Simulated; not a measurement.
# CH₄OZn + H₂: a complex and its separated parts

Aim: how far the complex at one end of a reaction step lies below its separated, relaxed parts, level by level.

Computed with an electronic-structure code, Gaussian basis. Level: PBE0-D4/def2-TZVP structures, single points in def2-TZVPP, no counterpoise correction.

Levels: SPW92, PBE-D4, BLYP-D4, r2SCAN-D4, B97M-V, PBE0-D4, B3LYP-D4, r2SCAN0-D4, BHLYP-D4, CAM-B3LYP-D4, wB97X-V, wB97M-V, B2PLYP, PBE-QIDH, RPA on PBE, Hartree-Fock, MP2, CCSD, CCSD(T).

Cores are frozen in the correlated methods. The 3s and 3p shells of Cu and Zn are frozen; filled d shells are correlated. B3LYP uses VWN-RPA correlation. B2PLYP carries no dispersion term here.

20 further runs of the same task are left out: 20 set aside as unsound or not needed.

## (1) The starting structure

The complex: 9 atoms, charge 0, spin multiplicity 1.

Atoms are counted from 1 here; the program's logs count them from 0.

Bond lengths: Zn1–O3 1.781 Å, Zn1–C5 1.920 Å, H2–H4 0.747 Å, O3–H6 0.958 Å, C5–H7 1.092 Å, C5–H8 1.092 Å, C5–H9 1.092 Å. Angles: O3–Zn1–C5 175.6°, Zn1–O3–H6 116.8°, Zn1–C5–H7 110.7°, Zn1–C5–H8 110.6°, Zn1–C5–H9 110.7°, H7–C5–H8 108.3°, H7–C5–H9 108.2°, H8–C5–H9 108.2°.

Geometry (Å):

```xyz
9
CH6OZn
Zn   -0.67467    0.62416    0.14487
H    -0.11058   -2.04847   -1.76919
O    -2.26263    0.67732   -0.65905
H     0.50110   -2.02054   -1.34173
C     1.00350    0.69509    1.07586
H    -2.47929   -0.05549   -1.23632
H     0.85512    0.57244    2.15060
H     1.49749    1.65369    0.90449
H     1.66984   -0.09810    0.73037
```

Its parts: CH₄OZn holds atoms 1, 3, 5, 6, 7, 8, 9; H₂ holds atoms 2, 4. Each part counts its atoms afresh in its own runs.

## (2) Relaxing CH₄OZn alone

The input, relax-a/in.yaml:

```yaml
crystal:
  periodic: [false, false, false]
  atoms:
    - {symbol: Zn, position_ang: [-0.674671, 0.624158, 0.144866]}
    - {symbol: O, position_ang: [-2.262628, 0.677316, -0.659047]}
    - {symbol: C, position_ang: [1.003503, 0.695089, 1.075858]}
    - {symbol: H, position_ang: [-2.479286, -0.055491, -1.236320]}
    - {symbol: H, position_ang: [0.855123, 0.572441, 2.150601]}
    - {symbol: H, position_ang: [1.497493, 1.653691, 0.904491]}
    - {symbol: H, position_ang: [1.669838, -0.098096, 0.730369]}
basis:
  gaussian: {orbitals: def2-TZVP}
hamiltonian: {xc: pbe0, dispersion: d4}
relax: {f_tol: 0.005, max_steps: 200}
```

The command line of these runs was not kept.

After this run come: Relaxing H₂ alone; wB97M-V/def2-TZVPP; CCSD(T)/def2-TZVPP; Vibrations of CH₄OZn; Vibrations of H₂.

Before running it: what results should come out? Wanted: complex less parts, CCSD(T)/def2-TZVPP; with zero-point energy; largest T1 diagnostic.

The runs gave:

| quantity | value |
| --- | --- |
| complex less parts, CCSD(T)/def2-TZVPP | -0.37 kcal/mol |
| with zero-point energy | +0.13 kcal/mol |
| largest T1 diagnostic | 0.016 |

**Reading.** At CCSD(T) the complex lies 0.37 kcal/mol below its parts. The functionals run from B3LYP-D4, off by -0.07 kcal/mol, to SPW92, off by -0.70 kcal/mol, against CCSD(T). Mean unsigned error by rung: LDA 0.70, GGA 0.21, meta-GGA 0.13, hybrid 0.18, range-separated hybrid 0.15, double hybrid 0.23 kcal/mol. PBE-D4 gives a relative energy 0.33 kcal/mol too low, an error of 89 % of the reference. The complex's frequency run has imaginary modes: the structure is no minimum, so both the energy and the zero-point correction are in doubt. No counterpoise was applied, and triple zeta lacks some correlation, so the CCSD(T) reference has a basis error of its own, and close matches with it are partly luck.

Time and hardware: 136 of the runs behind this (inputs of 2 to 9 atoms) took 0.25 s to 3.6 min of wall time each (median 4.3 s), on 4 threads (processor not recorded). For example: CCSD(T)/def2-TZVPP (2 runs, 2 to 5 atoms), 0.46 to 1.4 s each; PBE0-D4/def2-TZVPP (7 runs, 2 to 9 atoms), 0.41 to 7 s each; B3LYP-D4/def2-TZVPP (7 runs, 2 to 9 atoms), 0.41 to 5.5 s each; r2SCAN0-D4/def2-TZVPP (7 runs, 2 to 9 atoms), 0.88 to 7 s each; wB97X-V/def2-TZVPP (7 runs, 2 to 9 atoms), 0.72 to 12 s each; PBE0-D4/def2-TZVP (2 runs, 9 atoms), 2.1 to 3.2 min each. The times give a sense of scale, and aren't a controlled comparison. The program was a development build.
